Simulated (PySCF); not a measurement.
**[Bi(CH3)3]2+: forces at shaken geometries**

Aim: move all atoms of relaxed [Bi(CH3)3]2+ at random and read energies and forces. The structure is generated, not taken from experiment.

Method: B3LYP, Bi def2-SVP with ECP60, C def2-SVP, H def2-SVP; scalar-relativistic core potentials, no spin–orbit coupling; program: PySCF 2.14.0.

2 further runs of the same task are left out: 2 for a known fault of the program.

## Step 1: Starting geometry

13 atoms, charge 2, spin multiplicity 1.

Bond lengths: Bi1–C2 2.279 Å, Bi1–C6 2.279 Å, Bi1–C10 2.279 Å, C2–H3 1.106 Å, C2–H4 1.100 Å, C2–H5 1.102 Å, C6–H7 1.106 Å, C6–H8 1.100 Å, C6–H9 1.102 Å, C10–H11 1.106 Å, C10–H12 1.100 Å, C10–H13 1.102 Å. Angles: C2–Bi1–C6 120.0°, C2–Bi1–C10 120.0°, C6–Bi1–C10 120.0°, Bi1–C2–H3 103.8°, Bi1–C2–H4 106.5°, Bi1–C2–H5 105.5°, H3–C2–H4 113.2°, H3–C2–H5 112.0°, H4–C2–H5 114.8°, Bi1–C6–H7 103.8°, Bi1–C6–H8 106.5°, Bi1–C6–H9 105.5°, H7–C6–H8 113.2°, H7–C6–H9 112.0°, H8–C6–H9 114.8°, Bi1–C10–H11 103.8°, Bi1–C10–H12 106.5°, Bi1–C10–H13 105.5° and more.

Geometry (Å):

```xyz
13
charge 2, multiplicity 1
Bi    0.0000    0.0000    0.0014
C     2.2785    0.0019   -0.0263
H     2.5297   -0.2464   -1.0743
H     2.5933    1.0139    0.2669
H     2.5817   -0.7964    0.6707
C    -1.1409    1.9723   -0.0263
H    -1.0515    2.3140   -1.0743
H    -2.1747    1.7389    0.2669
H    -0.6011    2.6340    0.6707
C    -1.1376   -1.9742   -0.0263
H    -1.4783   -2.0676   -1.0743
H    -0.4186   -2.7529    0.2669
H    -1.9805   -1.8376    0.6707
```

Formal oxidation states: Bi +5. An earlier session relaxed this geometry at B3LYP, Bi def2-SVP with ECP60, C def2-SVP, H def2-SVP (singlet, point group C3).

Its energy there is -333.560098 Eh.

## Step 2: Atoms moved at random, σ = 0.06 Å

File run.py (the lines that set the calculation):

```python
mol = gto.M(atom='''
Bi     0.07954    -0.03310     0.06129
C      2.20140    -0.00268    -0.07683
H      2.53986    -0.30471    -1.05484
H      2.65834     1.03273     0.27323
H      2.55892    -0.84724     0.68984
C     -1.25829     1.98123    -0.01049
H     -1.05597     2.20911    -1.00639
H     -2.24213     1.75032     0.19127
H     -0.63311     2.63947     0.64473
C     -1.14201    -1.92187     0.01893
H     -1.33835    -2.01283    -1.07366
H     -0.38859    -2.59569     0.32629
H     -1.97962    -1.89472     0.52911''',
    basis={'Bi': 'def2-SVP', 'C': 'def2-SVP', 'H': 'def2-SVP'},
    ecp={'Bi': 'def2-SVP'},
    charge=2, spin=0)
mf = dft.RKS(mol, xc='B3LYP')
mf.grids.atom_grid = (50, 194)
mf = mf.density_fit()  # fitting sets: Bi def2-universal-JKFIT, C def2-universal-JKFIT, H def2-universal-JKFIT
mf.conv_tol = 1e-08; mf.max_cycle = 55
mf.kernel(dm0)  # dm0: the density of the relaxed state
```

Command:

```
> OMP_NUM_THREADS=2 python run.py
```

The program printed:

```text
init E= -333.566533808012
  HOMO = -0.667082149018201  LUMO = -0.540952680361679  gap/eV = 3.43216
cycle= 1 E= -333.512750014333  delta_E= 0.0538  |g|= 0.118  |ddm|= 0.439
  HOMO = -0.679198705240035  LUMO = -0.541225589795543  gap/eV = 3.75444
cycle= 2 E= -333.504108165263  delta_E= 0.00864  |g|= 0.206  |ddm|= 0.365
  HOMO = -0.674866313659152  LUMO = -0.543200039719789  gap/eV = 3.58282
cycle= 3 E= -333.51789391214  delta_E= -0.0138  |g|= 0.0201  |ddm|= 0.223
  HOMO = -0.675548222137431  LUMO = -0.542881491304744  gap/eV = 3.61005
cycle= 4 E= -333.51800584931  delta_E= -0.000112  |g|= 0.00352  |ddm|= 0.0228
  HOMO = -0.675516245568332  LUMO = -0.54304299827202  gap/eV = 3.60478
cycle= 5 E= -333.518006991375  delta_E= -1.14e-06  |g|= 0.00319  |ddm|= 0.00773
  HOMO = -0.675579928070922  LUMO = -0.542996143548921  gap/eV = 3.60779
cycle= 6 E= -333.518010346527  delta_E= -3.36e-06  |g|= 0.000546  |ddm|= 0.00408
  HOMO = -0.675537644395874  LUMO = -0.542962319311258  gap/eV = 3.60756
cycle= 7 E= -333.518010455886  delta_E= -1.09e-07  |g|= 8.25e-05  |ddm|= 0.000852
  HOMO = -0.675548577567406  LUMO = -0.542967478453274  gap/eV = 3.60772
cycle= 8 E= -333.518010458811  delta_E= -2.92e-09  |g|= 2.73e-05  |ddm|= 0.000159
  HOMO = -0.675545700964138  LUMO = -0.542968038789731  gap/eV = 3.60762
Extra cycle  E= -333.518010458798  delta_E= 1.23e-11  |g|= 3.19e-05  |ddm|= 6.78e-05
converged SCF energy = -333.518010458798
```

Run time: 6.4 s. Hardware: 2 threads of Arm Neoverse V2, shared host.

Read off: E = -333.518010 Eh (+1.145 eV from the relaxed state), HOMO -18.38 eV, LUMO -14.77 eV, Mulliken charge on Bi1 +1.02 e, largest force component 4.731 eV/Å. 

| atom | Fx | Fy | Fz (eV/Å) |
| --- | --- | --- | --- |
| Bi1 | -2.689 | 1.228 | -0.007 |
| C2 | 2.997 | 0.243 | 3.352 |
| H3 | 0.157 | -0.194 | -1.073 |
| H4 | -1.036 | -1.777 | -0.816 |
| H5 | -0.612 | 1.508 | -1.405 |
| C6 | 3.875 | 0.133 | 1.555 |
| H7 | 0.287 | 0.596 | -2.421 |
| H8 | -2.567 | -0.757 | 0.957 |
| H9 | -0.863 | -0.272 | -0.069 |
| C10 | 4.441 | 0.275 | -4.028 |
| H11 | 0.063 | -0.041 | 0.151 |
| H12 | 0.678 | -1.496 | 0.523 |
| H13 | -4.731 | 0.555 | 3.282 |

## Step 3: Atoms moved at random, σ = 0.06 Å

File run.py (the lines that set the calculation):

```python
mol = gto.M(atom='''
Bi     0.02959     0.00715    -0.02499
C      2.29355    -0.10771     0.05158
H      2.49576    -0.21962    -1.11903
H      2.62454     1.11038     0.21022
H      2.55094    -0.70768     0.64375
C     -1.00067     1.85449     0.05446
H     -1.17917     2.33706    -1.15555
H     -2.08584     1.70426     0.34908
H     -0.64446     2.73414     0.65116
C     -1.13664    -2.01067    -0.05735
H     -1.54314    -2.09274    -1.08269
H     -0.41692    -2.84605     0.34357
H     -1.98752    -1.76300     0.64829''',
    basis={'Bi': 'def2-SVP', 'C': 'def2-SVP', 'H': 'def2-SVP'},
    ecp={'Bi': 'def2-SVP'},
    charge=2, spin=0)
mf = dft.RKS(mol, xc='B3LYP')
mf.grids.atom_grid = (50, 194)
mf = mf.density_fit()  # fitting sets: Bi def2-universal-JKFIT, C def2-universal-JKFIT, H def2-universal-JKFIT
mf.conv_tol = 1e-08; mf.max_cycle = 55
mf.kernel(dm0)  # dm0: the density of the relaxed state
```

Command:

```
> OMP_NUM_THREADS=2 python run.py
```

The program printed:

```text
init E= -333.228994320424
  HOMO = -0.741498124777925  LUMO = -0.596005358459447  gap/eV = 3.95906
cycle= 1 E= -333.444707606769  delta_E= -0.216  |g|= 0.191  |ddm|= 0.543
  HOMO = -0.679680031632595  LUMO = -0.536329733160569  gap/eV = 3.90076
cycle= 2 E= -333.427071725666  delta_E= 0.0176  |g|= 0.304  |ddm|= 0.51
  HOMO = -0.678859113509636  LUMO = -0.53636723958825  gap/eV = 3.87740
cycle= 3 E= -333.456470096319  delta_E= -0.0294  |g|= 0.0457  |ddm|= 0.336
  HOMO = -0.683927918868829  LUMO = -0.537621127142163  gap/eV = 3.98121
cycle= 4 E= -333.457042251412  delta_E= -0.000572  |g|= 0.0123  |ddm|= 0.0523
  HOMO = -0.6837539233402  LUMO = -0.538636643050005  gap/eV = 3.94884
cycle= 5 E= -333.457087191976  delta_E= -4.49e-05  |g|= 0.00288  |ddm|= 0.0179
  HOMO = -0.683818089454528  LUMO = -0.538389656605512  gap/eV = 3.95731
cycle= 6 E= -333.45708987996  delta_E= -2.69e-06  |g|= 0.000537  |ddm|= 0.00475
  HOMO = -0.683854765733795  LUMO = -0.538456189635617  gap/eV = 3.95650
cycle= 7 E= -333.457089998429  delta_E= -1.18e-07  |g|= 0.000132  |ddm|= 0.00105
  HOMO = -0.683846536287907  LUMO = -0.538443056073053  gap/eV = 3.95663
cycle= 8 E= -333.457090003813  delta_E= -5.38e-09  |g|= 9.54e-05  |ddm|= 0.000285
  HOMO = -0.683850862691239  LUMO = -0.53844330432279  gap/eV = 3.95674
Extra cycle  E= -333.457089995272  delta_E= 8.54e-09  |g|= 0.00019  |ddm|= 0.000312
converged SCF energy = -333.457089995272
```

It took 6.1 s on 2 threads of Arm Neoverse V2, shared host.

Read off: E = -333.457090 Eh (+2.803 eV from the relaxed state), HOMO -18.61 eV, LUMO -14.65 eV, Mulliken charge on Bi1 +1.06 e, largest force component 14.467 eV/Å. 

| atom | Fx | Fy | Fz (eV/Å) |
| --- | --- | --- | --- |
| Bi1 | 0.672 | -1.567 | 0.474 |
| C2 | -3.334 | 14.467 | -12.246 |
| H3 | -0.091 | -0.497 | 2.328 |
| H4 | -0.737 | -3.559 | 0.123 |
| H5 | 4.300 | -10.079 | 9.540 |
| C6 | -3.030 | 3.383 | -2.857 |
| H7 | 0.816 | -1.474 | 3.034 |
| H8 | 0.865 | -0.373 | -0.136 |
| H9 | 0.657 | -0.727 | -0.204 |
| C10 | -0.028 | -0.510 | 1.330 |
| H11 | 0.324 | -0.232 | -0.015 |
| H12 | -1.124 | 1.495 | -0.928 |
| H13 | 0.708 | -0.327 | -0.442 |

## Step 4: Atoms moved at random, σ = 0.1 Å

File run.py (the lines that set the calculation):

```python
mol = gto.M(atom='''
Bi    -0.11501    -0.07140    -0.09244
C      2.14725    -0.00499     0.00915
H      2.51124    -0.14763    -1.22457
H      2.56671     0.89190     0.26667
H      2.36113    -0.68532     0.81190
C     -0.87009     1.96656    -0.17304
H     -1.21181     2.34434    -0.97028
H     -2.12739     1.84699     0.33688
H     -0.60653     2.58585     0.80449
C     -0.98980    -1.97012    -0.02968
H     -1.47204    -2.09721    -1.12481
H     -0.39661    -2.80620     0.23400
H     -1.79706    -1.85276     0.66419''',
    basis={'Bi': 'def2-SVP', 'C': 'def2-SVP', 'H': 'def2-SVP'},
    ecp={'Bi': 'def2-SVP'},
    charge=2, spin=0)
mf = dft.RKS(mol, xc='B3LYP')
mf.grids.atom_grid = (50, 194)
mf = mf.density_fit()  # fitting sets: Bi def2-universal-JKFIT, C def2-universal-JKFIT, H def2-universal-JKFIT
mf.conv_tol = 1e-08; mf.max_cycle = 55
mf.kernel(dm0)  # dm0: the density of the relaxed state
```

Command:

```
> OMP_NUM_THREADS=2 python run.py
```

The program printed:

```text
init E= -333.255584958195
  HOMO = -0.737448620978569  LUMO = -0.590045854180147  gap/eV = 4.01103
cycle= 1 E= -333.402159850536  delta_E= -0.147  |g|= 0.301  |ddm|= 0.749
  HOMO = -0.619416534566898  LUMO = -0.548517442884119  gap/eV = 1.92926
cycle= 2 E= -333.332469105912  delta_E= 0.0697  |g|= 0.555  |ddm|= 0.935
  HOMO = -0.669695902788849  LUMO = -0.541309345895032  gap/eV = 3.49358
cycle= 3 E= -333.433623989141  delta_E= -0.101  |g|= 0.046  |ddm|= 0.604
  HOMO = -0.674174405315375  LUMO = -0.542010795048428  gap/eV = 3.59636
cycle= 4 E= -333.434141904674  delta_E= -0.000518  |g|= 0.0179  |ddm|= 0.0575
  HOMO = -0.67431914811349  LUMO = -0.543161022155047  gap/eV = 3.56899
cycle= 5 E= -333.434227094651  delta_E= -8.52e-05  |g|= 0.00565  |ddm|= 0.0259
  HOMO = -0.674280741323308  LUMO = -0.54272779902511  gap/eV = 3.57974
cycle= 6 E= -333.434237002035  delta_E= -9.91e-06  |g|= 0.00119  |ddm|= 0.00856
  HOMO = -0.674244784398766  LUMO = -0.542718191914318  gap/eV = 3.57902
cycle= 7 E= -333.434237389094  delta_E= -3.87e-07  |g|= 0.000625  |ddm|= 0.002
  HOMO = -0.674270341977715  LUMO = -0.542716925669184  gap/eV = 3.57975
cycle= 8 E= -333.434237510932  delta_E= -1.22e-07  |g|= 7.49e-05  |ddm|= 0.000703
  HOMO = -0.674277200418778  LUMO = -0.542722775320101  gap/eV = 3.57978
cycle= 9 E= -333.434237513421  delta_E= -2.49e-09  |g|= 2.34e-05  |ddm|= 0.000162
  HOMO = -0.674275623673294  LUMO = -0.542717945480504  gap/eV = 3.57987
Extra cycle  E= -333.434237513407  delta_E= 1.34e-11  |g|= 2.74e-05  |ddm|= 6.71e-05
converged SCF energy = -333.434237513407
```

Wall time 6.6 s (2 threads of Arm Neoverse V2, shared host).

Result: E = -333.434238 Eh (+3.425 eV from the relaxed state), HOMO -18.35 eV, LUMO -14.77 eV, Mulliken charge on Bi1 +1.09 e, largest force component 11.406 eV/Å. 

| atom | Fx | Fy | Fz (eV/Å) |
| --- | --- | --- | --- |
| Bi1 | 2.601 | 1.991 | -0.010 |
| C2 | -0.521 | -2.076 | -4.211 |
| H3 | -0.919 | -0.383 | 3.506 |
| H4 | 0.615 | 3.410 | 0.807 |
| H5 | 0.599 | -1.434 | -0.021 |
| C6 | -2.786 | -2.232 | 11.406 |
| H7 | -1.875 | 3.490 | -7.631 |
| H8 | 3.049 | -0.267 | -1.400 |
| H9 | 0.804 | -0.876 | -2.335 |
| C10 | -2.802 | -0.817 | -3.164 |
| H11 | 0.849 | 0.093 | 2.074 |
| H12 | 1.534 | -0.938 | 0.284 |
| H13 | -1.147 | 0.039 | 0.694 |

## Step 5: Results

| σ (Å) | energy rise (eV) | harmonic estimate −½ F·u (eV) | largest force component (eV/Å) |
| --- | --- | --- | --- |
| 0.06 | 1.145 | 1.131 | 4.73 |
| 0.06 | 2.803 | 3.046 | 14.47 |
| 0.1 | 3.425 | 2.746 | 11.41 |

Every displacement raises the energy. For a harmonic well the rise equals −½ F·u; the two differ by at most 20 % here (a move with σ = 0.1 Å), from anharmonicity, the grid and the small forces left at the relaxed point. The bases are small and lack diffuse functions. Spin–orbit coupling is left out.
